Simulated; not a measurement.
**Be2PtBr6: one candidate of a structure search**

Where does this trial cell of Be2PtBr6 go when cell and atoms are let free?

Computed with an electronic-structure code (DFT PBE, scalar-relativistic, plane waves, PAW, unless a step's input says otherwise).

## (1) The system as given

It takes space group Fm-3m (No. 225, cubic). The conventional cell has a = 9.184 Å, b = 9.184 Å, c = 9.184 Å, α = 90.00°, β = 90.00°, γ = 90.00°. Around Be (site symmetry -43m) lie 6 Br at 2.30 Å. Pt (site symmetry m-3m) is surrounded by 12 Br at 3.25 Å. Br (site symmetry mmm) has 2 Be at 2.30 Å and 2 Pt at 3.25 Å as nearest neighbours.

As a file:

```cif
data_structure
_symmetry_space_group_name_H-M 'P 1'
_symmetry_Int_Tables_number 1
_cell_length_a 6.4939
_cell_length_b 6.4939
_cell_length_c 6.4939
_cell_angle_alpha 60.000
_cell_angle_beta 60.000
_cell_angle_gamma 60.000
_cell_volume 193.65
loop_
_atom_site_label
_atom_site_type_symbol
_atom_site_fract_x
_atom_site_fract_y
_atom_site_fract_z
_atom_site_occupancy
Be1 Be 0.75000 0.75000 0.75000 1
Be2 Be 0.25000 0.25000 0.25000 1
Pt1 Pt 0.00000 0.00000 0.00000 1
Br1 Br 0.50000 0.00000 0.00000 1
Br2 Br 0.00000 0.50000 0.50000 1
Br3 Br 0.00000 0.50000 0.00000 1
Br4 Br 0.50000 0.00000 0.50000 1
Br5 Br 0.00000 0.00000 0.50000 1
Br6 Br 0.50000 0.50000 0.00000 1
```

A structure generator made this guess: ordered vacancies on the A sites of perovskite (Fm-3m, No. 225). The dimensions are guesses.

## (2) A first look at the guess

The input, input.yaml:

```yaml
crystal:
  lattice:
    - [0.0, 4.59190604, 4.59190604]
    - [4.59190604, 0.0, 4.59190604]
    - [4.59190604, 4.59190604, 0.0]
  atoms:
    - { symbol: Be, position: [0.75, 0.75, 0.75] }
    - { symbol: Be, position: [0.25, 0.25, 0.25] }
    - { symbol: Pt, position: [0.0, 0.0, 0.0] }
    - { symbol: Br, position: [0.5, 0.0, 0.0] }
    - { symbol: Br, position: [0.0, 0.5, 0.5] }
    - { symbol: Br, position: [0.0, 0.5, 0.0] }
    - { symbol: Br, position: [0.5, 0.0, 0.5] }
    - { symbol: Br, position: [0.0, 0.0, 0.5] }
    - { symbol: Br, position: [0.5, 0.5, 0.0] }
basis:
  ecutwfc: 420
kpoints:
  mp_grid: { grid: [4, 4, 4] }
hamiltonian:
  xc: pbe
scf:
  occupations: { method: gaussian, width: 0.1 }
  lower_state_search: "off"
output:
  forces: true
  stress: true
  eigenvalues: true
```

On the command line:

```
dft run input.yaml --threads 1 --pin off --max-ram 2048MiB --backend cpu --events-out ev --progress --plain --runs-dir out
```

Standard output (excerpt; [...] marks lines left out):

```text
[...]
SCF converged after 7 iterations
Free energy (F): -29406.177564 eV
[...]
E sigma→0 (E₀):  -29406.160077 eV
Entropy (-TS):   -0.034974 eV (-3.886 meV/atom)
Fermi energy:    6.079618 eV
[...]
--- Forces (eV/Å), atoms counted from 1 ---
  atom   1  Be    -0.00000000     0.00000000     0.00000000
  atom   2  Be    -0.00000000     0.00000000    -0.00000000
  atom   3  Pt     0.00000000    -0.00000000     0.00000000
  atom   4  Br     0.00000000     0.00000000     0.00000000
  atom   5  Br     0.00000000    -0.00000000     0.00000000
  atom   6  Br     0.00000000    -0.00000000    -0.00000000
  atom   7  Br     0.00000000    -0.00000000     0.00000000
  atom   8  Br     0.00000000    -0.00000000     0.00000000
[...]
--- Stress (GPa, compression-positive) ---
        7.088992       0.000000      -0.000000
        0.000000       7.088992       0.000000
        0.000000       0.000000       7.088992
  P = ⅓ Tr σ = 7.0890 GPa (70.890 kbar)
--- Band table (eV; the first three rows and the last of 8) ---
[...]
```

Run time: 5.3 s. Hardware: 1 thread of Intel Xeon Platinum 8375C at 2.90GHz (Ice Lake), shared host; peak memory 0.5 GiB.

The probe gives pressure 7.1 GPa, largest force 0.00 eV/Å, gap on this mesh none (metal). A guess like this is first relaxed loosely on the coarse mesh.

## (3) Spin check on a coarse mesh

input.yaml, as its differences from that of step 2:

```diff
@@ -8,3 +8,3 @@
     - { symbol: Be, position: [0.25, 0.25, 0.25] }
-    - { symbol: Pt, position: [0.0, 0.0, 0.0] }
+    - { symbol: Pt, position: [0.0, 0.0, 0.0], spin: 1.0 }
     - { symbol: Br, position: [0.5, 0.0, 0.0] }
@@ -28 +28,4 @@
   eigenvalues: true
+  populations: true
+magnetization:
+  spin_polarized: true
```

On the command line:

```
dft run input.yaml --threads 1 --pin off --max-ram 2048MiB --backend cpu --events-out ev --progress --plain --runs-dir out
```

Standard output (excerpt; [...] marks lines left out):

```text
[...]
SCF converged after 18 iterations
Magnetization: 0.0000 μB (32.0000 up, 32.0000 down)
Absolute magnetization: 0.0000 μB (∫|ρ↑−ρ↓|, with the PAW one-centre terms)
Spin contamination: 0.0000 ħ² per cell (⟨S²⟩ above its minimum at these occupations)
[...]
Free energy (F): -29406.177564 eV
[...]
E sigma→0 (E₀):  -29406.160077 eV
Entropy (-TS):   -0.034974 eV (-3.886 meV/atom)
Fermi energy:    6.079598 eV
[...]
--- Forces (eV/Å), atoms counted from 1 ---
  atom   1  Be     0.00000000    -0.00000000     0.00000000
  atom   2  Be     0.00000000    -0.00000000     0.00000000
  atom   3  Pt    -0.00000000     0.00000000    -0.00000000
  atom   4  Br     0.00000000    -0.00000000     0.00000000
  atom   5  Br     0.00000000    -0.00000000    -0.00000000
  atom   6  Br     0.00000000    -0.00000000     0.00000000
  atom   7  Br     0.00000000    -0.00000000     0.00000000
  atom   8  Br     0.00000000     0.00000000     0.00000000
[...]
--- Stress (GPa, compression-positive) ---
        7.089068       0.000000       0.000000
       -0.000000       7.089068       0.000000
        0.000000      -0.000000       7.089068
  P = ⅓ Tr σ = 7.0891 GPa (70.891 kbar)
--- Band table (eV; the first three rows and the last of 16) ---
[...]
--- Löwdin populations: 9 sites ---
  site symbol       q [e]    m [muB]
     0     Be      0.6109    -0.0000
     1     Be      0.6109    -0.0000
     2     Pt     17.6601    -0.0000
     3     Br      7.3825     0.0000
     4     Br      7.3825     0.0000
     5     Br      7.3825     0.0000
     6     Br      7.3825     0.0000
     7     Br      7.3825     0.0000
     8     Br      7.3825     0.0000
  spilling = 0.012859 (of n_electrons = 64.000000)
```

Run time: 18 s. Hardware: 1 thread of Intel Xeon Platinum 8375C at 2.90GHz (Ice Lake), shared host; peak memory 0.57 GiB.

By site:

```
atom  Löwdin electrons
 Be1              0.61
 Be2              0.61
 Pt3             17.66
 Br4              7.38
 Br5              7.38
 Br6              7.38
 Br7              7.38
 Br8              7.38
 Br9              7.38
```

The Löwdin counts miss 0.82 of the 64 electrons, which the atomic orbitals do not span, so they are no charges.

The same cell is solved with trial moments on Pt. The largest site moment that stays is 0.00 μB and the cell's total 0.00 μB. The workflow keeps spin only above 0.25 μB on a site, so the next run goes without spin.

## (4) Coarse relaxation

input.yaml, as its differences from that of step 3:

```diff
@@ -8,3 +8,3 @@
     - { symbol: Be, position: [0.25, 0.25, 0.25] }
-    - { symbol: Pt, position: [0.0, 0.0, 0.0], spin: 1.0 }
+    - { symbol: Pt, position: [0.0, 0.0, 0.0] }
     - { symbol: Br, position: [0.5, 0.0, 0.0] }
@@ -28,4 +28,6 @@
   eigenvalues: true
-  populations: true
-magnetization:
-  spin_polarized: true
+relax:
+  adjacent_minimum: "off"
+  f_tol: 0.04
+  max_steps: 70
+  cell: { stress_tol: 0.4 }
```

On the command line:

```
dft run input.yaml --threads 1 --pin off --max-ram 2048MiB --backend cpu --events-out ev --progress --plain --runs-dir out
```

Standard output:

```text
Warning: RAYON_NUM_THREADS=1 ignored (pool sized by the plan → 1); use --threads N
Engine: dft, x86_64-unknown-linux-gnu
Pseudopotentials: kind: paw
Pseudopotential: Be, paw, valence charge 2, recommended cutoff 420 eV (normal), Be.paw
Pseudopotential: Pt, paw, valence charge 18, recommended cutoff 420 eV (normal), Pt.paw
Pseudopotential: Br, paw, valence charge 7, recommended cutoff 420 eV (normal), Br.paw
Functional definition: PBE
  parameter kappa = 0.804
  parameter beta = 0.06672455060314922
  exchange = pbe_x(kappa = kappa, mu = beta*pi^2/3)
  correlation = pbe_c(beta = beta)
Crystal: 9 atoms, lattice volume = 193.646 Å³
Basis set: ecut = 420 eV, 3767 PW (Γ), exchange–correlation on 90×90×90 points (8 copies of the dense FFT grid, shifted against one another)
Bands: 41, of which v1, the nominal top of the filled ones, is band 32 counted from 1 (31 counted from 0)
Symmetry: 48 space group operations
Space group: Fm-3m (ITA 225), of the structure as read, at distance tolerance 5.8e-5 Å
k-points: 8 of 64
Non-local potential: Be, projectors of the file, l = 0: 2, l = 1: 2, l = 2: 1
Non-local potential: Pt, projectors of the file, l = 0: 3, l = 1: 2, l = 2: 2, l = 3: 1
Non-local potential: Br, projectors of the file, l = 0: 2, l = 1: 2, l = 2: 2
PAW form: soft (Blöchl's): semilocal exchange-correlation on the pseudo side does not see the compensation charge
PAW one-centre angular grid: Be, 110 points (default); XC on 64 Gauss nodes
PAW one-centre angular grid: Pt, 590 points (default); XC on 64 Gauss nodes
PAW one-centre angular grid: Br, 110 points (default); XC on 64 Gauss nodes
Initial density: superposition of atomic densities (neutral atoms: chi_scale 0, normalization atom), corrected by the library's trained network
Initial wavefunctions: pseudopotential atomic-orbital guess
Functional: x = pbe(κ = 0.804, μ = 0.2195149727645171), c = pbe(β = 0.06672455060314922)
SCF iter   1: F=—  HF=-29406.176670 eV  |F-HF|=—  |Δ(HF+E_count)|=         —  Δρ=3.06e-3  dr2=1.38e-2  ethr=1.77e-3  ⟨swp⟩=9.9  Hψ=1799  notcnv=0  defer=10
preconditioner: auto → LDOS  [metal: Δε(μ)=0.026 eV  Ē_g=9.780 eV  σ=0.100 eV  W_gap=0.14  n_scr=26 (ndim 8)  ℏωp=20.0 eV  f_vac=0.059  D(μ)=7.00/eV (n_scr^D=58)  β→1.0]
SCF iter   2: F=—  HF=-29406.179107 eV  |F-HF|=—  |Δ(HF+E_count)|=   2.44e-3  Δρ=1.48e-3  dr2=5.09e-3  ethr=2.16e-5  ⟨swp⟩=2.9  Hψ=748  notcnv=0  defer=14
SCF iter   3: F=—  HF=-29406.177433 eV  |F-HF|=—  |Δ(HF+E_count)|=   1.67e-3  Δρ=1.70e-4  dr2=9.13e-5  ethr=7.96e-6  ⟨swp⟩=2.2  Hψ=529  notcnv=0  defer=14
SCF iter   4: F=—  HF=-29406.177565 eV  |F-HF|=—  |Δ(HF+E_count)|=   1.32e-4  Δρ=7.51e-5  dr2=1.15e-5  ethr=1.43e-7  ⟨swp⟩=2.1  Hψ=555  notcnv=0  defer=14
SCF iter   5: F=—  HF=-29406.177564 eV  |F-HF|=—  |Δ(HF+E_count)|=   1.06e-6  Δρ=1.62e-5  dr2=9.28e-7  ethr=1.80e-8  ⟨swp⟩=2.2  Hψ=543  notcnv=0  defer=14
SCF iter   6: F=—  HF=-29406.177564 eV  |F-HF|=—  |Δ(HF+E_count)|=   7.14e-8  Δρ=6.17e-6  dr2=1.31e-7  ethr=1.56e-10  ⟨swp⟩=12.5  Hψ=1789  notcnv=0
SCF iter   7: F=-29406.177564 eV  HF=-29406.177564 eV  |F-HF|=1.44e-8  |Δ(HF+E_count)|=   1.14e-8  Δρ=2.20e-6  dr2=1.83e-8  ethr=1.56e-10  ⟨swp⟩=4.0  Hψ=929  notcnv=0
SCF 1 converged in 7 iterations: F = -29406.177564 eV  dr2 = 1.83e-8
relax step   1: F+E_penalty+E_count = -29406.17756362 eV  Δ(F+E_penalty+E_count) = +0.000e0 eV  max|allowed force component| = 3.373e-19 eV/Å  Δτ_max = 0.0000 Å  P = +7.089 GPa  Ω = 193.646 Å³  (7 SCF iters, dr2 threshold 1.00e-7 eV, accepted)
Crystal: 9 atoms, lattice volume = 222.040 Å³
Basis set: ecut = 420 eV, 4285 PW (Γ), exchange–correlation on 90×90×90 points (8 copies of the dense FFT grid, shifted against one another)
Initial density: handed on by an earlier stage of this run
Initial wavefunctions: those handed on with the density
iter 1 solved again at ethr=1.54e-3 eV; its pass at ethr=3.10e-3 eV (dr2=9.87e-1 eV) is discarded
SCF iter   1: F=—  HF=-29406.815706 eV  |F-HF|=—  |Δ(HF+E_count)|=         —  Δρ=1.24e-2  dr2=9.80e-1  ethr=1.54e-3  ⟨swp⟩=1.9  Hψ=1898  notcnv=0
preconditioner: auto → LDOS  [metal: Δε(μ)=0.032 eV  Ē_g=9.320 eV  σ=0.100 eV  W_gap=0.18  n_scr=50 (ndim 8)  ℏωp=18.6 eV  f_vac=0.078  D(μ)=11.25/eV (n_scr^D=112)  β→1.0]
SCF iter   2: F=—  HF=-29406.746492 eV  |F-HF|=—  |Δ(HF+E_count)|=   6.92e-2  Δρ=7.44e-3  dr2=3.51e-1  ethr=1.53e-3  ⟨swp⟩=2.2  Hψ=570  notcnv=0
SCF iter   3: F=—  HF=-29406.722370 eV  |F-HF|=—  |Δ(HF+E_count)|=   2.41e-2  Δρ=4.44e-3  dr2=1.13e-1  ethr=5.48e-4  ⟨swp⟩=2.0  Hψ=603  notcnv=0  defer=11
SCF iter   4: F=—  HF=-29406.711719 eV  |F-HF|=—  |Δ(HF+E_count)|=   1.07e-2  Δρ=6.53e-4  dr2=1.21e-3  ethr=1.76e-4  ⟨swp⟩=1.2  Hψ=306  notcnv=0  defer=11
SCF iter   5: F=—  HF=-29406.711674 eV  |F-HF|=—  |Δ(HF+E_count)|=   4.48e-5  Δρ=1.81e-4  dr2=1.35e-4  ethr=1.89e-6  ⟨swp⟩=2.0  Hψ=482  notcnv=0  defer=11
SCF iter   6: F=—  HF=-29406.711818 eV  |F-HF|=—  |Δ(HF+E_count)|=   1.44e-4  Δρ=2.85e-5  dr2=2.33e-6  ethr=2.10e-7  ⟨swp⟩=2.2  Hψ=507  notcnv=0  defer=8
SCF iter   7: F=-29406.711819 eV  HF=-29406.711819 eV  |F-HF|=1.62e-8  |Δ(HF+E_count)|=   8.15e-7  Δρ=5.04e-6  dr2=5.05e-8  ethr=1.41e-9  ⟨swp⟩=11.5  Hψ=1548  notcnv=0
SCF 2 converged in 7 iterations: F = -29406.711819 eV  dr2 = 5.05e-8
relax step   2: F+E_penalty+E_count = -29406.71181915 eV  Δ(F+E_penalty+E_count) = -5.343e-1 eV  max|allowed force component| = 2.385e-18 eV/Å  Δτ_max = 0.0000 Å  P = -0.177 GPa  Ω = 222.040 Å³  energy of the carried Pulay correction = -2.979e-3 eV  (7 SCF iters, dr2 threshold 9.00e-7 eV, accepted)
Basis set: ecut = 420 eV, 4285 PW (Γ), exchange–correlation on 96×96×96 points (8 copies of the dense FFT grid, shifted against one another)
Initial wavefunctions: pseudopotential atomic-orbital guess (no wavefunctions were taken with the density)
iter 1 solved again at ethr=2.84e-6 eV; its pass at ethr=3.10e-3 eV (dr2=1.82e-3 eV) is discarded
SCF iter   1: F=—  HF=-29406.713976 eV  |F-HF|=—  |Δ(HF+E_count)|=         —  Δρ=1.19e-4  dr2=2.64e-6  ethr=2.84e-6  ⟨swp⟩=3.0  Hψ=2525  notcnv=0
eigensolver tolerance schedule: the retry pair's looser diagonalisation over-reported the residual by 687.19 of it (diagonalisation noise at 1.70 of the residual, at the tolerance the schedule requests for it); recorded, not acted on — ethr = c·dr2/N_el stays at c = 1.0e-1
preconditioner: auto → LDOS  [metal: Δε(μ)=0.050 eV  Ē_g=9.236 eV  σ=0.100 eV  W_gap=0.27  n_scr=50 (ndim 8)  ℏωp=18.6 eV  f_vac=0.072  D(μ)=9.94/eV (n_scr^D=64)  β→1.0]
SCF iter   2: F=—  HF=-29406.714271 eV  |F-HF|=—  |Δ(HF+E_count)|=   2.95e-4  Δρ=1.05e-5  dr2=1.70e-7  ethr=4.12e-9  ⟨swp⟩=3.0  Hψ=669  notcnv=0
SCF iter   3: F=—  HF=-29406.714271 eV  |F-HF|=—  |Δ(HF+E_count)|=   6.36e-8  Δρ=3.43e-6  dr2=2.83e-8  ethr=2.66e-10  ⟨swp⟩=2.0  Hψ=587  notcnv=0
SCF iter   4: F=-29406.714271 eV  HF=-29406.714271 eV  |F-HF|=4.58e-10  |Δ(HF+E_count)|=   1.55e-9  Δρ=5.40e-7  dr2=1.01e-9  ethr=9.00e-12  ⟨swp⟩=9.2  Hψ=1674  notcnv=0
SCF 3 converged in 4 iterations: F = -29406.714271 eV  dr2 = 1.01e-9
relax step   3: F+E_penalty+E_count = -29406.71427078 eV  Δ(F+E_penalty+E_count) = -2.452e-3 eV  max|allowed force component| = 2.377e-18 eV/Å  Δτ_max = 0.0000 Å  P = -0.176 GPa  Ω = 222.040 Å³  stress off target by 1.76e-1 GPa  SCF on the basis re-selected at this cell (its energy is not comparable with the rows above)  (4 SCF iters)
basis re-selected at this cell: Δ(F+E_penalty+E_count) = -2.452e-3 eV, ΔP = +0.001 GPa vs the last step (what re-selecting the basis moved, of the pressure what is left beyond the Pulay correction that the steps carried, after the strain that the cell walked since its last selection, with what the two solves' SCF thresholds leave and, on support functions, any second-order correction that the steps lacked; it is no measure of the basis error at this ecutwfc). The dense FFT grid was sized anew with the basis: this SCF ran on 48×48×48 points, the steps before it on 45×45×45, so part of this shift can come from that change (see relax.cell in the input reference). This SCF's stress stands 1.76e-1 GPa from its target on what of the cell is left free (relax.cell.stress_tol is 4.00e-1 GPa) and its largest allowed force component is 2.38e-18 eV/Å (relax.f_tol is 4.00e-2 eV/Å): within both
SCF converged after 4 iterations
Free energy (F): -29406.714271 eV
Harris-Foulkes:  -29406.714271 eV  (|F-HF|=4.58e-10)
Internal energy: -29406.664585 eV  (E = F + TS)
E sigma→0 (E₀):  -29406.689428 eV
Entropy (-TS):   -0.049686 eV (-5.521 meV/atom)
Fermi energy:    4.265102 eV
--- Per-component energies (eV) ---
  E_band       = -493.313779
  E_kinetic    = 1469.902956
  E_local      = -4515.183358  (includes V_loc(G=0)·N_el)
  E_nonlocal   = 634.809970
  E_hartree    = 1615.469492
  E_xc         = -1877.897864
  E_vxc        = -952.315933  (∫ρ·V_xc dr)
  E_paw        = -23054.033918  (= ΣΔE_a)
  E_vpaw       = -361.468699  (= ΣTr[D̂ρ^β])
  E_aug_tail   = 0.000196  (compensation charges beyond the density's cutoff)
  E_ewald      = -3679.732058
  E_smearing   = -0.049686  (= −TS)
  E_closure    = -0.000000  (closes the sum)
  Σ components = -29406.714271   (vs F -29406.714271, Δ=0.00e0)
--- Forces (eV/Å), atoms counted from 1 ---
  atom   1  Be    -0.00000000    -0.00000000    -0.00000000
  atom   2  Be     0.00000000     0.00000000     0.00000000
  atom   3  Pt     0.00000000     0.00000000     0.00000000
  atom   4  Br     0.00000000    -0.00000000     0.00000000
  atom   5  Br     0.00000000     0.00000000    -0.00000000
  atom   6  Br     0.00000000    -0.00000000     0.00000000
  atom   7  Br     0.00000000     0.00000000    -0.00000000
  atom   8  Br     0.00000000    -0.00000000     0.00000000
  atom   9  Br     0.00000000    -0.00000000     0.00000000
  max |Σ_I F_I| component: 3.61e-19 eV/Å
--- Stress (GPa, compression-positive) ---
       -0.176126      -0.000000      -0.000000
       -0.000000      -0.176126      -0.000000
       -0.000000      -0.000000      -0.176126
  P = ⅓ Tr σ = -0.1761 GPa (-1.761 kbar)
--- Band table (eV; the first three rows and the last of 8) ---
  k-point 0: bands = ["-92.1142", "-46.4098", "-46.4098", "-46.4098", "-11.0430", "-10.0027", "-10.0027", "-10.0027", "-9.4515", "-9.4515", "-2.7713", "-0.6518", "-0.6518", "-0.6518", "0.6401", "0.6401", "0.6401", "3.0163", "3.0163", "3.0163", "3.1325", "3.1325", "3.3711", "3.3711", "3.3711", "3.3995", "3.3995", "3.4459", "3.4459", "3.4459", "3.8650", "4.3132", "4.3132", "4.3132", "5.6225", "8.2320", "8.2320", "8.2320", "9.9176", "11.8062", "11.8062"]
  k-point 1: bands = ["-92.1142", "-46.4098", "-46.4098", "-46.4098", "-10.9137", "-10.1845", "-9.9318", "-9.9318", "-9.5437", "-9.5437", "-2.4012", "-0.9346", "-0.2521", "-0.2521", "0.6272", "0.8493", "0.8493", "2.2869", "2.2869", "2.4440", "2.5158", "2.5158", "3.1633", "3.2744", "3.2744", "3.4288", "3.4745", "3.4745", "3.7110", "3.7110", "4.1013", "4.2628", "4.2628", "4.6553", "6.4361", "7.9712", "9.3103", "9.3103", "10.4598", "10.9900", "12.0597"]
  k-point 2: bands = ["-92.1142", "-46.4098", "-46.4098", "-46.4098", "-10.5788", "-10.5700", "-9.7491", "-9.7491", "-9.7474", "-9.7474", "-1.6403", "-1.5638", "0.6713", "0.6713", "0.6804", "0.8733", "0.8733", "1.5396", "1.5396", "1.6691", "1.8159", "1.8159", "3.1734", "3.1734", "3.4392", "3.4510", "3.4900", "3.4900", "3.7519", "3.7519", "3.7625", "4.3946", "4.3946", "5.7085", "7.1519", "7.4933", "9.4551", "11.2395", "11.2395", "11.3268", "11.3268"]
  k-point 7: bands = ["-92.1142", "-46.4098", "-46.4098", "-46.4098", "-10.4335", "-10.4335", "-10.0509", "-10.0444", "-9.6206", "-9.6206", "-1.0152", "-1.0152", "-0.1658", "-0.0458", "0.2509", "1.0712", "1.3870", "1.3870", "1.9613", "2.0186", "2.1318", "2.1318", "2.1319", "3.0144", "3.0642", "3.0642", "3.1279", "3.6656", "3.7913", "3.8559", "3.8559", "4.2365", "4.3140", "6.1508", "8.5834", "8.5834", "9.0169", "9.3900", "10.4409", "10.4409", "11.3431"]
--- Relaxed structure (2 steps of the walk, 2 accepted, 1 SCFs on fresh bases) ---
  F+E_penalty+E_count = -29406.71427078 eV   max|allowed force component| = 2.377e-18 eV/Å   (the final SCF, on the basis selected at the relaxed cell)
  cell:  # Å, volume = 222.0402 Å³
    - [-1.4012273090462871e-34, 4.806185543788994, 4.806185543788994]
    - [4.806185543788994, 7.0061365452314365e-34, 4.806185543788994]
    - [4.806185543788994, 4.806185543788994, 4.8406034312508105e-34]
  atoms:
    - { symbol: Be, position: [0.75, 0.75, 0.75] }
    - { symbol: Be, position: [0.24999999999999997, 0.24999999999999997, 0.24999999999999997] }
    - { symbol: Pt, position: [-1.1019442103358144e-35, 1.7233048223313397e-35, 2.5679669042627573e-35] }
    - { symbol: Br, position: [0.49999999999999994, 0.0, 0.0] }
    - { symbol: Br, position: [0.0, 0.49999999999999994, 0.4999999999999999] }
    - { symbol: Br, position: [0.0, 0.49999999999999994, 0.0] }
    - { symbol: Br, position: [0.49999999999999994, 0.0, 0.4999999999999999] }
    - { symbol: Br, position: [2.4790678741265475e-35, 2.4790678741265475e-35, 0.49999999999999994] }
    - { symbol: Br, position: [0.49999999999999994, 0.49999999999999994, 0.0] }
```

Run time: 21 s. Hardware: 1 thread of Intel Xeon Platinum 8375C at 2.90GHz (Ice Lake), shared host; peak memory 0.51 GiB.

Relaxation path:

| step | E - E(step 1) (eV/cell) | largest force component (eV/Å) | pressure (GPa) | volume (Å³) |
| --- | --- | --- | --- | --- |
| 1 | 0.0000 | 0.0000 | 7.09 | 193.65 |
| 2 | -0.5343 | 0.0000 | -0.18 | 222.04 |
| 3 | -0.5367 | 0.0000 | -0.18 | 222.04 |

Step 1 is the start. Step 3 repeats the geometry before it on a plane-wave basis chosen anew for that cell, so its energy need not be comparable with the rows above.

Lengths and angles in the start's conventional setting:

|  | before | after | change |
| --- | --- | --- | --- |
| a (Å) | 9.184 | 9.612 | +4.7 % |
| b (Å) | 9.184 | 9.612 | +4.7 % |
| c (Å) | 9.184 | 9.612 | +4.7 % |
| volume (Å³/atom) | 21.52 | 24.67 | +14.7 % |
| shortest distance (Å) | 2.296 | 2.403 | +4.7 % |
| space group (0.01 Å) | Fm-3m | Fm-3m | same |

The run keeps the 48 symmetry operations of the start, so it could not have lowered the symmetry.

(Continued in part 2 of 2.)
